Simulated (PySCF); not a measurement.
**B2FH3O: NMR shifts at several levels of theory**

How much do the NMR shifts of B2FH3O (`BOBF`) depend on the level of theory, and what does each level cost?

Computed with PySCF 2.14.0, with density-fitted response routines of our own, on a single molecule in the gas phase. Atoms are numbered from 0 throughout.

## (1) The molecule as given

7 atoms, charge 0, multiplicity 1; geometry from: GFN2-xTB. The atoms were then displaced at random by about 0.01 Å, so the start is not that level's minimum.

Bonds of the start (Å): B0–O1 1.29, O1–B2 1.29, B2–F3 1.38, B0–H4 1.20, B0–H5 1.16, B2–H6 1.18.

## (2) Relaxing the molecule at PBE0-D3(BJ)/def2-SVP

The job: settings as JSON, then the geometry in Å.

```
{"job": {"xc": "PBE0", "basis": "def2-SVP", "d3": "d3bj", "grid": 1, "shake": 0.01, "kind": "geom"}, "charge": 0, "multiplicity": 1}
B     -1.215750    -0.430880     0.220440
O     -0.038910     0.007930    -0.062950
B      1.162580     0.407930    -0.281650
F      2.108680     0.285500     0.712300
H     -2.018970     0.342730     0.662800
H     -1.527470    -1.519060    -0.016900
H      1.563800     0.876760    -1.283980
```

Launch:

```sh
> OMP_NUM_THREADS=1 python probes_run.py task.json out
```

This one command runs all jobs of the session in turn.

Standard output:

```text
step   0  E = -226.26671347  max force = 0.068721
step   1  E = -226.27354869  max force = 0.019833
step   2  E = -226.27180271  max force = 0.022917
step   3  E = -226.27498141  max force = 0.007592
step   4  E = -226.27525798  max force = 0.006043
step   5  E = -226.27550068  max force = 0.000674
step   6  E = -226.27552552  max force = 0.000581
step   7  E = -226.27557359  max force = 0.000559
step   8  E = -226.27557815  max force = 0.000707
step   9  E = -226.27559491  max force = 0.000761
step  10  E = -226.27532379  max force = 0.004440
step  11  E = -226.27562180  max force = 0.002676
step  12  E = -226.27564837  max force = 0.001930
step  13  E = -226.27570765  max force = 0.000862
step  14  E = -226.27571025  max force = 0.000449
optimisation converged
```

It took 18 s on 1 thread of Arm Neoverse V1, shared host; peak memory 0.3 GiB.

The steps of the relaxation: (the energy doesn't fall at every step)

```csv
step,energy from step 0 (eV),largest force component (eV/Å)
0,0.0000,3.5338
1,-0.1860,1.0199
2,-0.1385,1.1784
3,-0.2250,0.3904
4,-0.2325,0.3107
5,-0.2391,0.0347
6,-0.2398,0.0299
7,-0.2411,0.0287
8,-0.2412,0.0364
9,-0.2417,0.0391
10,-0.2343,0.2283
11,-0.2424,0.1376
12,-0.2431,0.0992
13,-0.2447,0.0443
14,-0.2448,0.0231
```

Distances of close pairs at the start and the end, largest changes first:

```csv
bond,before (Å),after (Å),change (Å)
B2–F3,1.378,1.324,-0.054
B0–H5,1.157,1.209,+0.053
B0–O1,1.288,1.338,+0.050
O1–B2,1.285,1.334,+0.049
B2–H6,1.177,1.204,+0.027
B0–H4,1.200,1.210,+0.010
```

The end geometry stands in the next job.

```csv
at the end point,value
point group (found at 0.08 Å tolerance),Cs
"rotational constants (GHz, main isotopes)","42.055, 4.361, 4.097"
dipole moment (D),0.81
```

## (3) Nuclear shieldings: PBE0/pcSseg-2

The job: settings as JSON, then the geometry in Å.

```
{"job": {"kind": "nmr", "xc": "PBE0", "basis": "pcSseg-2", "pop": false}, "charge": 0, "multiplicity": 1}
B     -1.243879    -0.519142    -0.036612
O      0.002856    -0.036183     0.008161
B      1.224340     0.500195    -0.008412
F      1.917058     0.546169     1.118433
H     -2.165943     0.236089     0.169253
H     -1.401047    -1.693517    -0.279275
H      1.702078     0.935705    -1.024061
```

Method: GIAO PBE0/pcSseg-2 NMR shielding, non-relativistic, gas phase.

Standard output:

```text
coarse grid: 6208 points
cycle   1  E = -226.4525170882  dE =  3.447e-01  |g| = 7.159e-01  |ddm| = 1.723e+00
cycle   2  E = -226.3260626991  dE =  1.265e-01  |g| = 1.122e+00  |ddm| = 7.573e-01
cycle   3  E = -226.5351082059  dE = -2.090e-01  |g| = 7.831e-02  |ddm| = 4.869e-01
cycle   4  E = -226.5357918234  dE = -6.836e-04  |g| = 5.459e-02  |ddm| = 5.139e-02
cycle   5  E = -226.5362303825  dE = -4.386e-04  |g| = 4.079e-03  |ddm| = 1.981e-02
cycle   6  E = -226.5362335098  dE = -3.127e-06  |g| = 1.467e-03  |ddm| = 4.696e-03
final grid: 61344 points
cycle   7  E = -226.5372032591  dE = -1.030e-04  |g| = 6.732e-03  |ddm| = 4.963e-02
cycle   8  E = -226.5371936237  dE =  9.635e-06  |g| = 1.023e-02  |ddm| = 6.794e-03
cycle   9  E = -226.5372102486  dE = -1.662e-05  |g| = 8.032e-04  |ddm| = 3.849e-03
cycle  10  E = -226.5372103864  dE = -1.378e-07  |g| = 1.552e-04  |ddm| = 9.169e-04
cycle  11  E = -226.5372103910  dE = -4.624e-09  |g| = 5.357e-05  |ddm| = 1.480e-04
cycle  12  E = -226.5372103916  dE = -5.812e-10  |g| = 1.373e-05  |ddm| = 4.964e-05
converged SCF energy = -226.5372103916

GIAO shielding tensors (ppm)
atom      isotropic    diamagn.    paramagn.     s11        s22        s33       span
  0 B       53.488     193.684    -140.196     -1.224     57.498    104.189    105.413
  1 O       49.315     405.802    -356.487    -41.065     22.681    166.330    207.395
  2 B       78.635     193.391    -114.756     67.963     75.250     92.693     24.729
  3 F      250.476     468.650    -218.175     93.868    278.929    378.629    284.761
  4 H       25.830      28.779      -2.949     25.308     25.900     26.282      0.974
  5 H       25.832      28.734      -2.903     25.326     25.937     26.232      0.907
  6 H       26.579      27.981      -1.401     24.191     26.159     29.388      5.197
```

It took 21 s on 1 thread of Arm Neoverse V1, shared host; peak memory 0.84 GiB.

The references, computed at this level on geometries of the same kind, shield at (ppm): 1H TMS 31.25, 19F CFCl3 175.8, 17O H2O 328.2, 11B BF3·OEt2 99.1. Their shielding less the atom's gives the shift. The references are single molecules in the gas phase, so shifts against H2O, NH3, PH3, H3PO4 or CFCl3 are not on the usual liquid scales and can be off by tens of ppm. Atoms listed in one row are averaged.

```csv
atoms,environment,σ (ppm),δ (ppm)
"H4, H5",hydrogen on a boron bonded to O,25.83,5.41
H6,"hydrogen on a boron bonded to F, O",26.58,4.67
B0,"boron bonded to O, 2 H",53.5,45.6
B2,"boron bonded to F, O, H",78.6,20.4
O1,oxygen bonded to 2 B,49.3,278.8
F3,fluorine bonded to B,250.5,-74.7
```

## (4) NMR shieldings: mPW1PW91/pcSseg-2

Settings changed since step 3:

```diff
@@ -1,2 +1,2 @@
-{"job": {"kind": "nmr", "xc": "PBE0", "basis": "pcSseg-2", "pop": false}, "charge": 0, "multiplicity": 1}
+{"job": {"kind": "nmr", "xc": "mPW1PW91", "basis": "pcSseg-2", "pop": false}, "charge": 0, "multiplicity": 1}
 B     -1.243879    -0.519142    -0.036612
```

With the program's defaults for keys left out, this is: GIAO mPW1PW91/pcSseg-2 NMR shielding, non-relativistic, gas phase.

Standard output:

```text
coarse grid: 6208 points
cycle   1  E = -226.6408047701  dE =  3.466e-01  |g| = 7.408e-01  |ddm| = 1.699e+00
cycle   2  E = -226.5063316914  dE =  1.345e-01  |g| = 1.158e+00  |ddm| = 7.729e-01
cycle   3  E = -226.7283322776  dE = -2.220e-01  |g| = 8.090e-02  |ddm| = 5.014e-01
cycle   4  E = -226.7290691602  dE = -7.369e-04  |g| = 5.632e-02  |ddm| = 5.249e-02
cycle   5  E = -226.7295335894  dE = -4.644e-04  |g| = 4.123e-03  |ddm| = 2.042e-02
cycle   6  E = -226.7295367731  dE = -3.184e-06  |g| = 1.482e-03  |ddm| = 4.757e-03
final grid: 61344 points
cycle   7  E = -226.7299468990  dE = -1.008e-04  |g| = 5.231e-03  |ddm| = 4.816e-02
cycle   8  E = -226.7299424096  dE =  4.489e-06  |g| = 7.446e-03  |ddm| = 5.353e-03
cycle   9  E = -226.7299509380  dE = -8.528e-06  |g| = 8.145e-04  |ddm| = 2.870e-03
cycle  10  E = -226.7299510675  dE = -1.295e-07  |g| = 1.871e-04  |ddm| = 8.015e-04
cycle  11  E = -226.7299510735  dE = -5.949e-09  |g| = 7.679e-05  |ddm| = 1.425e-04
cycle  12  E = -226.7299510744  dE = -9.479e-10  |g| = 1.418e-05  |ddm| = 4.932e-05
converged SCF energy = -226.7299510744

GIAO shielding tensors (ppm)
atom      isotropic    diamagn.    paramagn.     s11        s22        s33       span
  0 B       53.904     193.656    -139.752      0.001     57.720    103.992    103.991
  1 O       51.487     406.246    -354.759    -37.533     24.831    167.162    204.695
  2 B       78.698     193.356    -114.658     68.089     75.499     92.507     24.418
  3 F      251.760     468.593    -216.833     95.199    280.409    379.671    284.472
  4 H       25.918      28.826      -2.908     25.388     25.970     26.397      1.009
  5 H       25.919      28.786      -2.867     25.405     26.005     26.348      0.943
  6 H       26.657      28.022      -1.364     24.272     26.231     29.470      5.198
```

It took 13 s on 1 thread of Arm Neoverse V1, shared host; peak memory 0.83 GiB.

In short: δ B0 45.2, B2 20.4, O1 275.6, F3 -74.6, H4 5.37, H6 4.64 ppm (means over like atoms).

## (5) NMR shieldings: WP04/pcSseg-2

Settings changed since step 4:

```diff
@@ -1,2 +1,2 @@
-{"job": {"kind": "nmr", "xc": "mPW1PW91", "basis": "pcSseg-2", "pop": false}, "charge": 0, "multiplicity": 1}
+{"job": {"kind": "nmr", "xc": "WP04", "basis": "pcSseg-2", "pop": false}, "charge": 0, "multiplicity": 1}
 B     -1.243879    -0.519142    -0.036612
```

Method: GIAO WP04/pcSseg-2 NMR shielding, non-relativistic, gas phase.

Standard output:

```text
coarse grid: 6208 points
cycle   1  E = -231.2476040345  dE =  3.651e-01  |g| = 1.179e+00  |ddm| = 1.700e+00
cycle   2  E = -230.6996311801  dE =  5.480e-01  |g| = 2.074e+00  |ddm| = 1.318e+00
cycle   3  E = -231.4466456200  dE = -7.470e-01  |g| = 2.136e-01  |ddm| = 1.005e+00
cycle   4  E = -231.4524059198  dE = -5.760e-03  |g| = 1.411e-01  |ddm| = 1.398e-01
cycle   5  E = -231.4552789482  dE = -2.873e-03  |g| = 1.233e-02  |ddm| = 6.052e-02
cycle   6  E = -231.4553079657  dE = -2.902e-05  |g| = 4.088e-03  |ddm| = 1.605e-02
cycle   7  E = -231.4553122183  dE = -4.253e-06  |g| = 6.401e-04  |ddm| = 4.740e-03
final grid: 61344 points
cycle   8  E = -231.4572483532  dE = -1.905e-04  |g| = 4.362e-03  |ddm| = 6.805e-02
cycle   9  E = -231.4572471239  dE =  1.229e-06  |g| = 5.255e-03  |ddm| = 6.222e-03
cycle  10  E = -231.4572509480  dE = -3.824e-06  |g| = 1.222e-03  |ddm| = 2.676e-03
cycle  11  E = -231.4572511710  dE = -2.230e-07  |g| = 4.088e-04  |ddm| = 1.126e-03
cycle  12  E = -231.4572512014  dE = -3.037e-08  |g| = 1.573e-04  |ddm| = 2.940e-04
cycle  13  E = -231.4572512054  dE = -3.968e-09  |g| = 1.960e-05  |ddm| = 1.237e-04
cycle  14  E = -231.4572512054  dE = -7.896e-11  |g| = 5.643e-06  |ddm| = 1.850e-05
converged SCF energy = -231.4572512054

GIAO shielding tensors (ppm)
atom      isotropic    diamagn.    paramagn.     s11        s22        s33       span
  0 B       51.326     192.511    -141.185      1.914     55.074     96.990     95.076
  1 O       73.945     396.561    -322.616      0.416     48.694    172.725    172.309
  2 B       74.324     192.494    -118.170     63.496     73.116     86.359     22.863
  3 F      266.744     471.563    -204.819    116.012    299.061    385.159    269.147
  4 H       26.891      29.404      -2.513     26.280     26.776     27.615      1.335
  5 H       26.891      29.370      -2.479     26.297     26.805     27.571      1.274
  6 H       27.463      28.770      -1.307     25.108     27.042     30.238      5.130
```

Wall time 11 s (1 thread of Arm Neoverse V1, shared host); peak memory 0.84 GiB.

This run: δ B0 42.9, B2 19.9, O1 240.1, F3 -89.4, H4 4.72, H6 4.15 ppm (means over like atoms).

## (6) Shielding tensors: B97-2/pcSseg-2

Settings changed since step 5:

```diff
@@ -1,2 +1,2 @@
-{"job": {"kind": "nmr", "xc": "WP04", "basis": "pcSseg-2", "pop": false}, "charge": 0, "multiplicity": 1}
+{"job": {"kind": "nmr", "xc": "B97-2", "basis": "pcSseg-2", "pop": false}, "charge": 0, "multiplicity": 1}
 B     -1.243879    -0.519142    -0.036612
```

Method: GIAO B97-2/pcSseg-2 NMR shielding, non-relativistic, gas phase.

Standard output:

```text
coarse grid: 6208 points
cycle   1  E = -226.6199146399  dE =  3.419e-01  |g| = 7.693e-01  |ddm| = 1.696e+00
cycle   2  E = -226.4585774814  dE =  1.613e-01  |g| = 1.231e+00  |ddm| = 8.265e-01
cycle   3  E = -226.7139603231  dE = -2.554e-01  |g| = 8.860e-02  |ddm| = 5.477e-01
cycle   4  E = -226.7148822018  dE = -9.219e-04  |g| = 6.135e-02  |ddm| = 5.821e-02
cycle   5  E = -226.7154410031  dE = -5.588e-04  |g| = 4.710e-03  |ddm| = 2.303e-02
cycle   6  E = -226.7154451512  dE = -4.148e-06  |g| = 1.749e-03  |ddm| = 5.382e-03
final grid: 61344 points
cycle   7  E = -226.7157057964  dE = -1.236e-04  |g| = 1.058e-02  |ddm| = 4.821e-02
cycle   8  E = -226.7156851335  dE =  2.066e-05  |g| = 1.581e-02  |ddm| = 9.873e-03
cycle   9  E = -226.7157211211  dE = -3.599e-05  |g| = 1.207e-03  |ddm| = 5.739e-03
cycle  10  E = -226.7157213816  dE = -2.604e-07  |g| = 4.856e-04  |ddm| = 1.030e-03
cycle  11  E = -226.7157214183  dE = -3.671e-08  |g| = 1.066e-04  |ddm| = 2.427e-04
cycle  12  E = -226.7157214204  dE = -2.082e-09  |g| = 1.828e-05  |ddm| = 9.242e-05
cycle  13  E = -226.7157214204  dE = -7.935e-11  |g| = 3.241e-06  |ddm| = 2.011e-05
converged SCF energy = -226.7157214204

GIAO shielding tensors (ppm)
atom      isotropic    diamagn.    paramagn.     s11        s22        s33       span
  0 B       57.051     193.924    -136.873      6.360     60.576    104.218     97.858
  1 O       61.191     406.510    -345.320    -23.587     33.929    173.229    196.816
  2 B       80.642     193.638    -112.996     71.283     77.646     92.997     21.714
  3 F      256.717     468.905    -212.188    104.205    285.857    380.089    275.884
  4 H       26.067      28.898      -2.831     25.489     26.111     26.601      1.112
  5 H       26.069      28.851      -2.782     25.507     26.139     26.561      1.055
  6 H       26.784      28.093      -1.309     24.379     26.344     29.628      5.249
```

Wall time 11 s (1 thread of Arm Neoverse V1, shared host); peak memory 0.84 GiB.

This run: δ B0 43.1, B2 19.5, O1 265.1, F3 -79.3, H4 5.29, H6 4.58 ppm (means over like atoms).

## (7) Shielding tensors: BHandHLYP/pcSseg-2

Settings changed since step 6:

```diff
@@ -1,2 +1,2 @@
-{"job": {"kind": "nmr", "xc": "B97-2", "basis": "pcSseg-2", "pop": false}, "charge": 0, "multiplicity": 1}
+{"job": {"kind": "nmr", "xc": "BHandHLYP", "basis": "pcSseg-2", "pop": false}, "charge": 0, "multiplicity": 1}
 B     -1.243879    -0.519142    -0.036612
```

With the program's defaults for keys left out, this is: GIAO BHandHLYP/pcSseg-2 NMR shielding, non-relativistic, gas phase.

Standard output:

```text
coarse grid: 6208 points
cycle   1  E = -226.6149041638  dE =  3.738e-01  |g| = 7.036e-01  |ddm| = 1.674e+00
cycle   2  E = -226.5960835837  dE =  1.882e-02  |g| = 8.138e-01  |ddm| = 6.166e-01
cycle   3  E = -226.6993547804  dE = -1.033e-01  |g| = 4.227e-02  |ddm| = 3.344e-01
cycle   4  E = -226.6995785875  dE = -2.238e-04  |g| = 3.505e-02  |ddm| = 5.294e-02
cycle   5  E = -226.6997654169  dE = -1.868e-04  |g| = 3.944e-03  |ddm| = 1.373e-02
cycle   6  E = -226.6997681786  dE = -2.762e-06  |g| = 6.868e-04  |ddm| = 3.325e-03
final grid: 61344 points
cycle   7  E = -226.7002829317  dE = -4.340e-05  |g| = 2.070e-03  |ddm| = 2.965e-02
cycle   8  E = -226.7002830915  dE = -1.598e-07  |g| = 1.648e-03  |ddm| = 2.036e-03
cycle   9  E = -226.7002834362  dE = -3.447e-07  |g| = 3.531e-04  |ddm| = 6.573e-04
cycle  10  E = -226.7002834539  dE = -1.764e-08  |g| = 4.981e-05  |ddm| = 1.713e-04
cycle  11  E = -226.7002834543  dE = -4.105e-10  |g| = 1.872e-05  |ddm| = 3.409e-05
converged SCF energy = -226.7002834543

GIAO shielding tensors (ppm)
atom      isotropic    diamagn.    paramagn.     s11        s22        s33       span
  0 B       57.954     191.467    -133.513      5.545     62.424    105.894    100.349
  1 O       70.738     408.747    -338.009    -15.577     44.059    183.731    199.308
  2 B       82.347     191.181    -108.834     70.279     81.788     94.975     24.696
  3 F      268.311     469.192    -200.880    116.510    303.217    385.208    268.698
  4 H       26.284      28.780      -2.496     25.547     26.311     26.994      1.448
  5 H       26.282      28.754      -2.471     25.559     26.334     26.954      1.395
  6 H       26.984      27.955      -0.971     24.420     26.509     30.024      5.604
```

Run time: 10 s. Hardware: 1 thread of Arm Neoverse V1, shared host; peak memory 0.84 GiB.

This run: δ B0 45.6, B2 21.2, O1 255.9, F3 -66.3, H4 5.17, H6 4.46 ppm (means over like atoms).

## (8) Nuclear shieldings: CAM-B3LYP/pcSseg-2

Settings changed since step 7:

```diff
@@ -1,2 +1,2 @@
-{"job": {"kind": "nmr", "xc": "BHandHLYP", "basis": "pcSseg-2", "pop": false}, "charge": 0, "multiplicity": 1}
+{"job": {"kind": "nmr", "xc": "CAM-B3LYP", "basis": "pcSseg-2", "pop": false}, "charge": 0, "multiplicity": 1}
 B     -1.243879    -0.519142    -0.036612
```

With the program's defaults for keys left out, this is: GIAO CAM-B3LYP/pcSseg-2 NMR shielding, non-relativistic, gas phase.

Standard output:

```text
coarse grid: 6208 points
cycle   1  E = -226.6174312524  dE =  3.869e-01  |g| = 7.746e-01  |ddm| = 1.678e+00
cycle   2  E = -226.5567301999  dE =  6.070e-02  |g| = 1.026e+00  |ddm| = 7.327e-01
cycle   3  E = -226.7183636942  dE = -1.616e-01  |g| = 4.532e-02  |ddm| = 4.086e-01
cycle   4  E = -226.7185507160  dE = -1.870e-04  |g| = 4.450e-02  |ddm| = 5.168e-02
cycle   5  E = -226.7188442692  dE = -2.936e-04  |g| = 5.429e-03  |ddm| = 1.692e-02
cycle   6  E = -226.7188497203  dE = -5.451e-06  |g| = 1.208e-03  |ddm| = 4.807e-03
final grid: 61344 points
cycle   7  E = -226.7186845636  dE = -8.044e-05  |g| = 3.174e-03  |ddm| = 3.790e-02
cycle   8  E = -226.7186843407  dE =  2.229e-07  |g| = 3.315e-03  |ddm| = 2.901e-03
cycle   9  E = -226.7186857347  dE = -1.394e-06  |g| = 4.455e-04  |ddm| = 1.178e-03
cycle  10  E = -226.7186857614  dE = -2.668e-08  |g| = 1.541e-04  |ddm| = 2.539e-04
cycle  11  E = -226.7186857651  dE = -3.694e-09  |g| = 3.035e-05  |ddm| = 7.032e-05
cycle  12  E = -226.7186857653  dE = -2.141e-10  |g| = 1.174e-05  |ddm| = 2.314e-05
converged SCF energy = -226.7186857653

GIAO shielding tensors (ppm)
atom      isotropic    diamagn.    paramagn.     s11        s22        s33       span
  0 B       50.769     191.510    -140.741     -6.754     55.216    103.845    110.599
  1 O       50.337     403.702    -353.365    -41.748     23.312    169.448    211.196
  2 B       76.824     191.536    -114.713     64.876     73.744     91.851     26.976
  3 F      252.685     469.064    -216.379     95.889    281.919    380.246    284.357
  4 H       25.976      28.794      -2.818     25.399     26.007     26.521      1.122
  5 H       25.976      28.777      -2.801     25.414     26.044     26.470      1.056
  6 H       26.681      28.096      -1.414     24.261     26.299     29.485      5.224
```

Wall time 16 s (1 thread of Arm Neoverse V1, shared host); peak memory 0.87 GiB.

This run: δ B0 47.1, B2 21.1, O1 279.4, F3 -66.7, H4 5.36, H6 4.66 ppm (means over like atoms).

## (9) NMR shieldings: wB97X-D/pcSseg-2

Settings changed since step 8:

```diff
@@ -1,2 +1,2 @@
-{"job": {"kind": "nmr", "xc": "CAM-B3LYP", "basis": "pcSseg-2", "pop": false}, "charge": 0, "multiplicity": 1}
+{"job": {"kind": "nmr", "xc": "wB97X-D", "basis": "pcSseg-2", "pop": false}, "charge": 0, "multiplicity": 1}
 B     -1.243879    -0.519142    -0.036612
```

With the program's defaults for keys left out, this is: GIAO wB97X-D/pcSseg-2 NMR shielding, non-relativistic, gas phase.

Standard output:

```text
coarse grid: 6208 points
cycle   1  E = -226.6219102723  dE =  4.000e-01  |g| = 7.743e-01  |ddm| = 1.667e+00
cycle   2  E = -226.6003303668  dE =  2.158e-02  |g| = 9.137e-01  |ddm| = 6.850e-01
cycle   3  E = -226.7257526805  dE = -1.254e-01  |g| = 4.160e-02  |ddm| = 3.518e-01
cycle   4  E = -226.7260527069  dE = -3.000e-04  |g| = 3.812e-02  |ddm| = 5.333e-02
cycle   5  E = -226.7262713621  dE = -2.187e-04  |g| = 5.690e-03  |ddm| = 1.614e-02
cycle   6  E = -226.7262781554  dE = -6.793e-06  |g| = 1.196e-03  |ddm| = 5.287e-03
final grid: 61344 points
cycle   7  E = -226.7241268816  dE = -1.239e-04  |g| = 5.158e-03  |ddm| = 6.081e-02
cycle   8  E = -226.7241268934  dE = -1.187e-08  |g| = 5.460e-03  |ddm| = 5.679e-03
cycle   9  E = -226.7241307023  dE = -3.809e-06  |g| = 4.532e-04  |ddm| = 1.845e-03
cycle  10  E = -226.7241307399  dE = -3.762e-08  |g| = 2.323e-04  |ddm| = 5.564e-04
cycle  11  E = -226.7241307494  dE = -9.534e-09  |g| = 5.654e-05  |ddm| = 1.152e-04
cycle  12  E = -226.7241307503  dE = -8.631e-10  |g| = 1.274e-05  |ddm| = 7.749e-05
converged SCF energy = -226.7241307503

GIAO shielding tensors (ppm)
atom      isotropic    diamagn.    paramagn.     s11        s22        s33       span
  0 B       56.067     193.876    -137.809      3.236     59.745    105.220    101.984
  1 O       64.053     404.858    -340.805    -24.532     38.026    178.665    203.197
  2 B       79.906     193.631    -113.725     69.614     77.041     93.063     23.450
  3 F      257.468     467.339    -209.871    102.226    286.902    383.277    281.051
  4 H       26.070      28.850      -2.780     25.468     26.113     26.630      1.162
  5 H       26.069      28.819      -2.750     25.482     26.142     26.584      1.102
  6 H       26.771      28.035      -1.263     24.347     26.320     29.648      5.301
```

It took 18 s on 1 thread of Arm Neoverse V1, shared host; peak memory 0.85 GiB.

In short: δ B0 43.9, B2 20.1, O1 262.8, F3 -71.0, H4 5.29, H6 4.58 ppm (means over like atoms).

(Continued in part 2 of 2.)
